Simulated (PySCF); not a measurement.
# BBr3: NMR shieldings, spin-spin couplings, relativistic core levels

Wanted: NMR shieldings, spin-spin couplings, relativistic core levels for BBr3 (`BrB(Br)Br`).

Computed with PySCF 2.14.0 and routines of our own; the level stands in each step. Atoms count from 0.

## 1. The starting structure

4 atoms, charge 0, multiplicity 1; geometry from: GFN2-xTB.

## 2. Geometry optimisation at PBE0-D3(BJ)/def2-SVP

What the job is given:

```
{"job": {"xc": "PBE0", "basis": "def2-SVP", "d3": "d3bj", "grid": 1, "maxiter": 30, "shake": 0.01, "kind": "geom"}, "charge": 0, "multiplicity": 1}
Br     1.864970    -0.382930    -0.300380
B     -0.002930    -0.003380    -0.225680
Br    -0.670130     1.683320    -0.747410
Br    -1.153910    -1.322390     0.368820
```

On the command line:

```console
$ OMP_NUM_THREADS=1 python heavy_run.py task.json out
```

The driver reads the jobs from task.json and runs them one after another.

The log of the run:

```text
step   0  E = -7745.54971889  max force = 0.015616
step   1  E = -7745.55075892  max force = 0.006139
step   2  E = -7745.55087352  max force = 0.002254
step   3  E = -7745.55083294  max force = 0.002731
step   4  E = -7745.55091452  max force = 0.000770
step   5  E = -7745.55092492  max force = 0.000400
step   6  E = -7745.55092527  max force = 0.000055
optimisation converged
```

Run time: 42 s. Hardware: 1 thread of Arm Neoverse V1, shared host; peak memory 0.47 GiB.

Along the way: (the energy doesn't fall at every step)

```
step  energy from step 0 (eV)  largest force component (eV/Å)
   0                   0.0000                          0.8030
   1                  -0.0283                          0.3157
   2                  -0.0314                          0.1159
   3                  -0.0303                          0.1404
   4                  -0.0325                          0.0396
   5                  -0.0328                          0.0206
   6                  -0.0328                          0.0028
```

Distances of close pairs at the start and the end, largest changes first:

```
  bond  before (Å)  after (Å)  change (Å)
B1–Br3       1.849      1.899      +0.050
B1–Br2       1.887      1.899      +0.011
Br0–B1       1.908      1.899      -0.009
```

The final coordinates are the input of the step that follows.

```
                         at the end point                value
  point group (found at 0.08 Å tolerance)                  D3h
rotational constants (GHz, main isotopes)  1.185, 1.183, 0.592
                        dipole moment (D)                 0.00
```

## 3. NMR shieldings: PBE0/pcJ-1 Br:dyall-v2z, spin–orbit

What the job is given:

```
{"job": {"kind": "hnmr", "xc": "PBE0", "basis": {"default": "pcJ-1", "Br": "dyall-v2z"}, "rel": "so"}, "charge": 0, "multiplicity": 1}
Br     1.836369    -0.358652    -0.252538
B     -0.041937    -0.081412    -0.269942
Br    -0.751450     1.565244    -0.895210
Br    -1.210138    -1.450749     0.335108
```

Method: PBE0/pcJ-1 Br:dyall-v2z GIAO NMR shielding, X2C with spin-orbit coupling, screened-nuclear two-electron part, Gaussian nuclei, gas phase.

The log of the run:

```text
spin-free SCF
coarse grid: 27176 points
cycle   1  E = -7842.9448758841  dE =  2.539e-01  |g| = 4.382e-01  |ddm| = 2.045e+00
cycle   2  E = -7842.8979370146  dE =  4.694e-02  |g| = 5.184e-01  |ddm| = 7.038e-01
cycle   3  E = -7842.9680099433  dE = -7.007e-02  |g| = 1.424e-01  |ddm| = 5.480e-01
cycle   4  E = -7842.9726493553  dE = -4.639e-03  |g| = 2.874e-02  |ddm| = 1.044e-01
cycle   5  E = -7842.9726824042  dE = -3.305e-05  |g| = 3.293e-03  |ddm| = 7.804e-03
cycle   6  E = -7842.9726841305  dE = -1.726e-06  |g| = 9.875e-04  |ddm| = 3.073e-03
final grid: 50432 points
cycle   7  E = -7842.9731340540  dE = -2.154e-07  |g| = 1.495e-03  |ddm| = 1.280e-03
cycle   8  E = -7842.9731339964  dE =  5.759e-08  |g| = 1.409e-03  |ddm| = 1.161e-03
cycle   9  E = -7842.9731341312  dE = -1.348e-07  |g| = 2.737e-04  |ddm| = 7.997e-04
cycle  10  E = -7842.9731341389  dE = -7.665e-09  |g| = 1.708e-04  |ddm| = 3.405e-04
cycle  11  E = -7842.9731341468  dE = -7.953e-09  |g| = 9.492e-06  |ddm| = 1.471e-04
converged SCF energy = -7842.9731341468
two-component SCF
cycle   1  E = -7842.7726891261  dE = -7.843e+03  |FDS-SDF| = 3.800e+01
cycle   2  E = -7843.2067910107  dE = -4.341e-01  |FDS-SDF| = 1.671e-01
cycle   3  E = -7843.2071546481  dE = -3.636e-04  |FDS-SDF| = 6.479e-03
cycle   4  E = -7843.2071739073  dE = -1.926e-05  |FDS-SDF| = 2.928e-03
cycle   5  E = -7843.2071758759  dE = -1.969e-06  |FDS-SDF| = 1.301e-03
cycle   6  E = -7843.2071765931  dE = -7.171e-07  |FDS-SDF| = 2.131e-04
cycle   7  E = -7843.2071766137  dE = -2.067e-08  |FDS-SDF| = 1.730e-04
cycle   8  E = -7843.2071766228  dE = -9.008e-09  |FDS-SDF| = 1.292e-05
converged, E = -7843.2071766228

Field gradients (au) and densities at the nuclei (bohr^-3)
atom        Vxx        Vyy        Vzz        centre      nuclear mean
  0 Br    -1.2554    -3.8524     5.1079      40817.286      40757.533
  1 B     -0.1179    -0.1179     0.2358         70.840         70.839
  2 Br    -1.2561    -3.8522     5.1083      40817.286      40757.534
  3 Br    -1.2580    -3.8522     5.1102      40817.286      40757.534
without picture change
  0 Br                           5.2780                     66240.528
  2 Br                           5.2784                     66240.529
  3 Br                           5.2803                     66240.529

Core orbital energies (eV)
atom   shell        mean    spread
  0 Br 1s       -13365.290   0.000
  0 Br 2s        -1754.627   0.000
  0 Br 3s         -247.646   0.000
  0 Br 4s          -23.095   0.000
  0 Br 2p1/2     -1578.247   0.000
  0 Br 2p3/2     -1530.896   0.046
  0 Br 3p1/2      -185.939   0.000
  0 Br 3p3/2      -179.000   0.164
  0 Br 3d3/2       -72.011   0.187
  0 Br 3d5/2       -70.928   0.250
  2 Br 1s       -13365.290   0.000
  2 Br 2s        -1754.626   0.000
  2 Br 3s         -247.645   0.000
  2 Br 4s          -23.094   0.000
  2 Br 2p1/2     -1578.246   0.000
  2 Br 2p3/2     -1530.895   0.046
  2 Br 3p1/2      -185.938   0.000
  2 Br 3p3/2      -179.000   0.164
  2 Br 3d3/2       -72.011   0.187
  2 Br 3d5/2       -70.927   0.250
  3 Br 1s       -13365.291   0.000
  3 Br 2s        -1754.627   0.000
  3 Br 3s         -247.646   0.000
  3 Br 4s          -23.095   0.000
  3 Br 2p1/2     -1578.247   0.000
  3 Br 2p3/2     -1530.897   0.046
  3 Br 3p1/2      -185.940   0.000
  3 Br 3p3/2      -179.001   0.164
  3 Br 3d3/2       -72.012   0.187
  3 Br 3d5/2       -70.928   0.250

Shielding tensors (ppm)
atom      isotropic    diamagn.    paramagn.     s11        s22        s33       span
  0 Br     2209.28     2987.42     -778.14    1595.73    2469.13    2562.98     967.25
  1 B        69.31      189.36     -120.05      36.22      36.25     135.45      99.23
  2 Br     2209.28     2987.36     -778.07    1595.59    2468.99    2563.27     967.67
  3 Br     2209.98     2987.39     -777.40    1596.22    2469.94    2563.79     967.58
```

Run time: 4.2 min. Hardware: 1 thread of Arm Neoverse V1, shared host; peak memory 1.4 GiB.

From this job:

```
                       quantity       value
energy from spin-orbit coupling  -0.2340 Eh
```

The fields below are evaluated on a grid from the run's orbitals.

Frontier orbitals at PBE0/dyall-v2z+pcJ-1, with the share of their density that lies nearest to each atom:

```
orbital  energy (eV)                                 lies on
   HOMO        -8.18           Br0, Br2, Br3 about 33 % each
   LUMO        -1.96  B1 61 %; Br0, Br2, Br3 about 13 % each
```

ELF in a plane through or near 4 of the atoms.

Ten even steps from '0' (0.00) to '9' (0.88):
```
0000000000000000000000000000
0000000000000000000000000000
0000000000002344321000000000
0000000000035788875321000000
0000000000158999778753100000
0000013210027954675997300000
0000257763004735675998410000
0002579998212673238997300000
0013699767765599876643000000
0014783564795453630000000000
0013782765695334642211000000
0013686223775589878887310000
0002589999522584235998520000
0001368997101562842799520000
0000125552003884462897310000
0000000000015899988753100000
0000000000003678875321000000
0000000000000134331100000000
0000000000000000000000000000
0000000000000000000000000000
```
The map spans 9.0 Å across and 8.6 Å up, centred on the molecule. Atoms in the plane (x, y in Å): Br0 (0.9, 1.7), B1 (0.0, 0.0), Br2 (1.0, -1.6), Br3 (-1.9, -0.1).

log10 of the density (e/Å³) in the same plane.

Ten even steps from ' ' (-4.0) to '@' (3.3):
```
                            ........                    
                      ......::::::::::......            
                    ..::::::----------::::....          
                  ..::::----==========----::....        
            ......::::----==++++++++====----::..        
      ..::::::::::::----====++######++++==--::::..      
    ..::::--------------==++++##%%##++++==----::..      
  ..::::----================++++**++++====--::::..      
  ..::--====++++++++++====++++++++++====----::....      
..::----==++**####**++++++****++++====----::::..        
..::----==++**##@@##++++++****++++====------::....      
....::--====++****++++++++++++++++++++====--::::..      
  ..::----====++++++========++++****++++====--::....    
  ..::::----========----====++**%%@@**++====--::....    
    ....::::--------------==++**####++++====--::....    
..............::::::::::----==++++++======--::::..      
............      ....::::----======------::::..        
..........          ....::::----------::::::..          
........                ....::::::::::......            
......                          ....                    
```
The map spans 9.0 Å across and 8.6 Å up, centred on the molecule. Atoms in the plane (x, y in Å): Br0 (0.9, 1.7), B1 (0.0, 0.0), Br2 (1.0, -1.6), Br3 (-1.9, -0.1).

On the surface of density 0.002 e/bohr³ the electrostatic potential runs from -0.22 V near Br2 to 1.04 V near B1.

## 4. Spin-spin couplings: PBE0/pcJ-1 Br:dyall-v2z, spin–orbit

What the job is given:

```
{"job": {"kind": "hj", "xc": "PBE0", "basis": {"default": "pcJ-1", "Br": "dyall-v2z"}, "rel": "so", "atoms": [0]}, "charge": 0, "multiplicity": 1}
Br     1.836369    -0.358652    -0.252538
B     -0.041937    -0.081412    -0.269942
Br    -0.751450     1.565244    -0.895210
Br    -1.210138    -1.450749     0.335108
```

Level: PBE0/pcJ-1 Br:dyall-v2z indirect spin-spin coupling, X2C with spin-orbit coupling, screened-nuclear two-electron part, Gaussian nuclei, gas phase.

The log of the run:

```text
spin-free SCF
coarse grid: 27176 points
cycle   1  E = -7842.9448758841  dE =  2.539e-01  |g| = 4.382e-01  |ddm| = 2.045e+00
cycle   2  E = -7842.8979370146  dE =  4.694e-02  |g| = 5.184e-01  |ddm| = 7.038e-01
cycle   3  E = -7842.9680099433  dE = -7.007e-02  |g| = 1.424e-01  |ddm| = 5.480e-01
cycle   4  E = -7842.9726493553  dE = -4.639e-03  |g| = 2.874e-02  |ddm| = 1.044e-01
cycle   5  E = -7842.9726824042  dE = -3.305e-05  |g| = 3.293e-03  |ddm| = 7.804e-03
cycle   6  E = -7842.9726841305  dE = -1.726e-06  |g| = 9.875e-04  |ddm| = 3.073e-03
final grid: 50432 points
cycle   7  E = -7842.9731340540  dE = -2.154e-07  |g| = 1.495e-03  |ddm| = 1.280e-03
cycle   8  E = -7842.9731339964  dE =  5.759e-08  |g| = 1.409e-03  |ddm| = 1.161e-03
cycle   9  E = -7842.9731341312  dE = -1.348e-07  |g| = 2.737e-04  |ddm| = 7.997e-04
cycle  10  E = -7842.9731341389  dE = -7.665e-09  |g| = 1.708e-04  |ddm| = 3.405e-04
cycle  11  E = -7842.9731341468  dE = -7.953e-09  |g| = 9.492e-06  |ddm| = 1.471e-04
converged SCF energy = -7842.9731341468
two-component SCF
cycle   1  E = -7842.7726891261  dE = -7.843e+03  |FDS-SDF| = 3.800e+01
cycle   2  E = -7843.2067910107  dE = -4.341e-01  |FDS-SDF| = 1.671e-01
cycle   3  E = -7843.2071546481  dE = -3.636e-04  |FDS-SDF| = 6.479e-03
cycle   4  E = -7843.2071739073  dE = -1.926e-05  |FDS-SDF| = 2.928e-03
cycle   5  E = -7843.2071758759  dE = -1.969e-06  |FDS-SDF| = 1.301e-03
cycle   6  E = -7843.2071765931  dE = -7.171e-07  |FDS-SDF| = 2.131e-04
cycle   7  E = -7843.2071766137  dE = -2.067e-08  |FDS-SDF| = 1.730e-04
cycle   8  E = -7843.2071766228  dE = -9.008e-09  |FDS-SDF| = 1.292e-05
converged, E = -7843.2071766228

Indirect spin-spin couplings
  i        j     bonds      J/Hz   K/1e19 T2/J   anisotropy/Hz
  0  79Br   1  11B    1     -204.69     -211.23       294.4
  0  79Br   2  79Br   2     -166.99     -219.95      -508.9
  0  79Br   3  79Br   2     -166.94     -219.89      -508.2
```

Run time: 3.3 min. Hardware: 1 thread of Arm Neoverse V1, shared host; peak memory 1 GiB.

From this job:

```
                       quantity       value
energy from spin-orbit coupling  -0.2340 Eh
```

## 5. Relativistic core levels: PBE0/pcJ-1 Br:dyall-v2z, spin–orbit

What the job is given:

```
{"job": {"kind": "hxps", "xc": "PBE0", "basis": {"default": "pcJ-1", "Br": "dyall-v2z"}, "rel": "so", "holes": [[0, "3d"]]}, "charge": 0, "multiplicity": 1}
Br     1.836369    -0.358652    -0.252538
B     -0.041937    -0.081412    -0.269942
Br    -0.751450     1.565244    -0.895210
Br    -1.210138    -1.450749     0.335108
```

Level: PBE0/pcJ-1 Br:dyall-v2z core ionisation, delta-SCF with one localised hole, X2C with spin-orbit coupling, screened-nuclear two-electron part, Gaussian nuclei, gas phase.

The log of the run:

```text
spin-free SCF
coarse grid: 27176 points
cycle   1  E = -7842.9448758841  dE =  2.539e-01  |g| = 4.382e-01  |ddm| = 2.045e+00
cycle   2  E = -7842.8979370146  dE =  4.694e-02  |g| = 5.184e-01  |ddm| = 7.038e-01
cycle   3  E = -7842.9680099433  dE = -7.007e-02  |g| = 1.424e-01  |ddm| = 5.480e-01
cycle   4  E = -7842.9726493553  dE = -4.639e-03  |g| = 2.874e-02  |ddm| = 1.044e-01
cycle   5  E = -7842.9726824042  dE = -3.305e-05  |g| = 3.293e-03  |ddm| = 7.804e-03
cycle   6  E = -7842.9726841305  dE = -1.726e-06  |g| = 9.875e-04  |ddm| = 3.073e-03
final grid: 50432 points
cycle   7  E = -7842.9731340540  dE = -2.154e-07  |g| = 1.495e-03  |ddm| = 1.280e-03
cycle   8  E = -7842.9731339964  dE =  5.759e-08  |g| = 1.409e-03  |ddm| = 1.161e-03
cycle   9  E = -7842.9731341312  dE = -1.348e-07  |g| = 2.737e-04  |ddm| = 7.997e-04
cycle  10  E = -7842.9731341389  dE = -7.665e-09  |g| = 1.708e-04  |ddm| = 3.405e-04
cycle  11  E = -7842.9731341468  dE = -7.953e-09  |g| = 9.492e-06  |ddm| = 1.471e-04
converged SCF energy = -7842.9731341468
two-component SCF
cycle   1  E = -7842.7726891261  dE = -7.843e+03  |FDS-SDF| = 3.800e+01
cycle   2  E = -7843.2067910107  dE = -4.341e-01  |FDS-SDF| = 1.671e-01
cycle   3  E = -7843.2071546481  dE = -3.636e-04  |FDS-SDF| = 6.479e-03
cycle   4  E = -7843.2071739073  dE = -1.926e-05  |FDS-SDF| = 2.928e-03
cycle   5  E = -7843.2071758759  dE = -1.969e-06  |FDS-SDF| = 1.301e-03
cycle   6  E = -7843.2071765931  dE = -7.171e-07  |FDS-SDF| = 2.131e-04
cycle   7  E = -7843.2071766137  dE = -2.067e-08  |FDS-SDF| = 1.730e-04
cycle   8  E = -7843.2071766228  dE = -9.008e-09  |FDS-SDF| = 1.292e-05
converged, E = -7843.2071766228

Field gradients (au) and densities at the nuclei (bohr^-3)
atom        Vxx        Vyy        Vzz        centre      nuclear mean
  0 Br    -1.2554    -3.8524     5.1079      40817.286      40757.533
  1 B     -0.1179    -0.1179     0.2358         70.840         70.839
  2 Br    -1.2561    -3.8522     5.1083      40817.286      40757.534
  3 Br    -1.2580    -3.8522     5.1102      40817.286      40757.534
without picture change
  0 Br                           5.2780                     66240.528
  2 Br                           5.2784                     66240.529
  3 Br                           5.2803                     66240.529

Core orbital energies (eV)
atom   shell        mean    spread
  0 Br 1s       -13365.290   0.000
  0 Br 2s        -1754.627   0.000
  0 Br 3s         -247.646   0.000
  0 Br 4s          -23.095   0.000
  0 Br 2p1/2     -1578.247   0.000
  0 Br 2p3/2     -1530.896   0.046
  0 Br 3p1/2      -185.939   0.000
  0 Br 3p3/2      -179.000   0.164
  0 Br 3d3/2       -72.011   0.187
  0 Br 3d5/2       -70.928   0.250
  2 Br 1s       -13365.290   0.000
  2 Br 2s        -1754.626   0.000
  2 Br 3s         -247.645   0.000
  2 Br 4s          -23.094   0.000
  2 Br 2p1/2     -1578.246   0.000
  2 Br 2p3/2     -1530.895   0.046
  2 Br 3p1/2      -185.938   0.000
  2 Br 3p3/2      -179.000   0.164
  2 Br 3d3/2       -72.011   0.187
  2 Br 3d5/2       -70.927   0.250
  3 Br 1s       -13365.291   0.000
  3 Br 2s        -1754.627   0.000
  3 Br 3s         -247.646   0.000
  3 Br 4s          -23.095   0.000
  3 Br 2p1/2     -1578.247   0.000
  3 Br 2p3/2     -1530.897   0.046
  3 Br 3p1/2      -185.940   0.000
  3 Br 3p3/2      -179.001   0.164
  3 Br 3d3/2       -72.012   0.187
  3 Br 3d5/2       -70.928   0.250

hole in 3d5/2 of atom 0
cycle   1  E = -7840.0276814923  dE = -7.840e+03  |FDS-SDF| = 2.204e+00
cycle   2  E = -7840.1289849427  dE = -1.013e-01  |FDS-SDF| = 2.199e+00
cycle   3  E = -7840.3914337094  dE = -2.624e-01  |FDS-SDF| = 1.772e-01
cycle   4  E = -7840.3926936490  dE = -1.260e-03  |FDS-SDF| = 1.315e-01
cycle   5  E = -7840.3960911917  dE = -3.398e-03  |FDS-SDF| = 1.053e-02
cycle   6  E = -7840.3961242118  dE = -3.302e-05  |FDS-SDF| = 5.117e-03
cycle   7  E = -7840.3961780993  dE = -5.389e-05  |FDS-SDF| = 6.026e-03
cycle   8  E = -7840.3961348793  dE =  4.322e-05  |FDS-SDF| = 3.288e-03
cycle   9  E = -7840.3961209056  dE =  1.397e-05  |FDS-SDF| = 1.197e-03
cycle  10  E = -7840.3961215994  dE = -6.938e-07  |FDS-SDF| = 1.358e-03
cycle  11  E = -7840.3961196725  dE =  1.927e-06  |FDS-SDF| = 7.550e-04
cycle  12  E = -7840.3961189429  dE =  7.296e-07  |FDS-SDF| = 4.480e-04
cycle  13  E = -7840.3961188295  dE =  1.134e-07  |FDS-SDF| = 3.425e-04
cycle  14  E = -7840.3961188093  dE =  2.019e-08  |FDS-SDF| = 3.261e-04
cycle  15  E = -7840.3961187625  dE =  4.686e-08  |FDS-SDF| = 2.888e-04
converged, E = -7840.3961187625

Core binding energies (eV)
atom   line    delta-SCF   -orbital   splitting
  0 Br 3d5/2      76.457      70.93     1.084
```

It took 3.2 min on 1 thread of Arm Neoverse V1, shared host; peak memory 1.2 GiB.

Key values:

```
                       quantity       value
energy from spin-orbit coupling  -0.2340 Eh
```

## 6. NMR shieldings: PBE0/pcJ-1 Br:dyall-v2z, non-relativistic

What the job is given:

```
{"job": {"kind": "hnmr", "xc": "PBE0", "basis": {"default": "pcJ-1", "Br": "dyall-v2z"}, "rel": "nr"}, "charge": 0, "multiplicity": 1}
Br     1.836369    -0.358652    -0.252538
B     -0.041937    -0.081412    -0.269942
Br    -0.751450     1.565244    -0.895210
Br    -1.210138    -1.450749     0.335108
```

Method: PBE0/pcJ-1 Br:dyall-v2z GIAO NMR shielding, non-relativistic, Gaussian nuclei, gas phase.

The log of the run:

```text
non-relativistic SCF
coarse grid: 27176 points
cycle   1  E = -7746.4283609982  dE = -6.369e+01  |g| = 3.822e+00  |ddm| = 2.286e+00
cycle   2  E = -7746.4362893871  dE = -7.928e-03  |g| = 1.480e+00  |ddm| = 6.464e-01
cycle   3  E = -7746.4823345670  dE = -4.605e-02  |g| = 6.603e-01  |ddm| = 6.985e-01
cycle   4  E = -7746.5169820285  dE = -3.465e-02  |g| = 1.891e-01  |ddm| = 4.735e-01
cycle   5  E = -7746.5266914120  dE = -9.709e-03  |g| = 2.365e-02  |ddm| = 1.714e-01
cycle   6  E = -7746.5267572424  dE = -6.583e-05  |g| = 3.339e-03  |ddm| = 1.721e-02
cycle   7  E = -7746.5267591572  dE = -1.915e-06  |g| = 8.265e-05  |ddm| = 3.072e-03
final grid: 50432 points
cycle   8  E = -7746.5267581142  dE = -2.430e-08  |g| = 7.391e-05  |ddm| = 3.192e-04
cycle   9  E = -7746.5267581132  dE =  9.622e-10  |g| = 9.624e-05  |ddm| = 1.390e-04
converged SCF energy = -7746.5267581132
check of the scalar solution
cycle   1  E = -7746.5267581132  dE = -7.747e+03  |FDS-SDF| = 9.624e-05
cycle   2  E = -7746.5267581116  dE =  1.613e-09  |FDS-SDF| = 1.332e-04
cycle   3  E = -7746.5267581152  dE = -3.618e-09  |FDS-SDF| = 4.946e-06
converged, E = -7746.5267581152

Field gradients (au) and densities at the nuclei (bohr^-3)
atom        Vxx        Vyy        Vzz        centre      nuclear mean
  0 Br    -1.1433    -3.6342     4.7775      29275.475      29251.648
  1 B     -0.1187    -0.1188     0.2375         70.616         70.615
  2 Br    -1.1439    -3.6340     4.7779      29275.476      29251.648
  3 Br    -1.1457    -3.6339     4.7796      29275.476      29251.648

Core orbital energies (eV)
atom   shell        mean    spread
  0 Br 1s       -13148.967   0.000
  0 Br 2s        -1704.477   0.000
  0 Br 3s         -239.306   0.000
  0 Br 4s          -22.481   0.000
  0 Br 2p        -1534.934   0.076
  0 Br 3p         -179.538   0.271
  0 Br 3d          -73.061   0.272
  2 Br 1s       -13148.966   0.000
  2 Br 2s        -1704.477   0.000
  2 Br 3s         -239.305   0.000
  2 Br 4s          -22.480   0.000
  2 Br 2p        -1534.933   0.076
  2 Br 3p         -179.537   0.271
  2 Br 3d          -73.061   0.273
  3 Br 1s       -13148.968   0.000
  3 Br 2s        -1704.478   0.000
  3 Br 3s         -239.306   0.000
  3 Br 4s          -22.481   0.000
  3 Br 2p        -1534.935   0.076
  3 Br 3p         -179.539   0.271
  3 Br 3d          -73.062   0.272

Shielding tensors (ppm)
atom      isotropic    diamagn.    paramagn.     s11        s22        s33       span
  0 Br     1907.59     3123.37    -1215.78    1270.84    2175.98    2275.96    1005.13
  1 B        29.47      189.41     -159.94       9.70       9.73      68.98      59.28
  2 Br     1907.58     3123.31    -1215.74    1270.69    2175.78    2276.26    1005.58
  3 Br     1908.27     3123.34    -1215.08    1271.30    2176.69    2276.80    1005.50
```

Run time: 62 s. Hardware: 1 thread of Arm Neoverse V1, shared host; peak memory 1.2 GiB.

(Continued in part 2 of 2.)
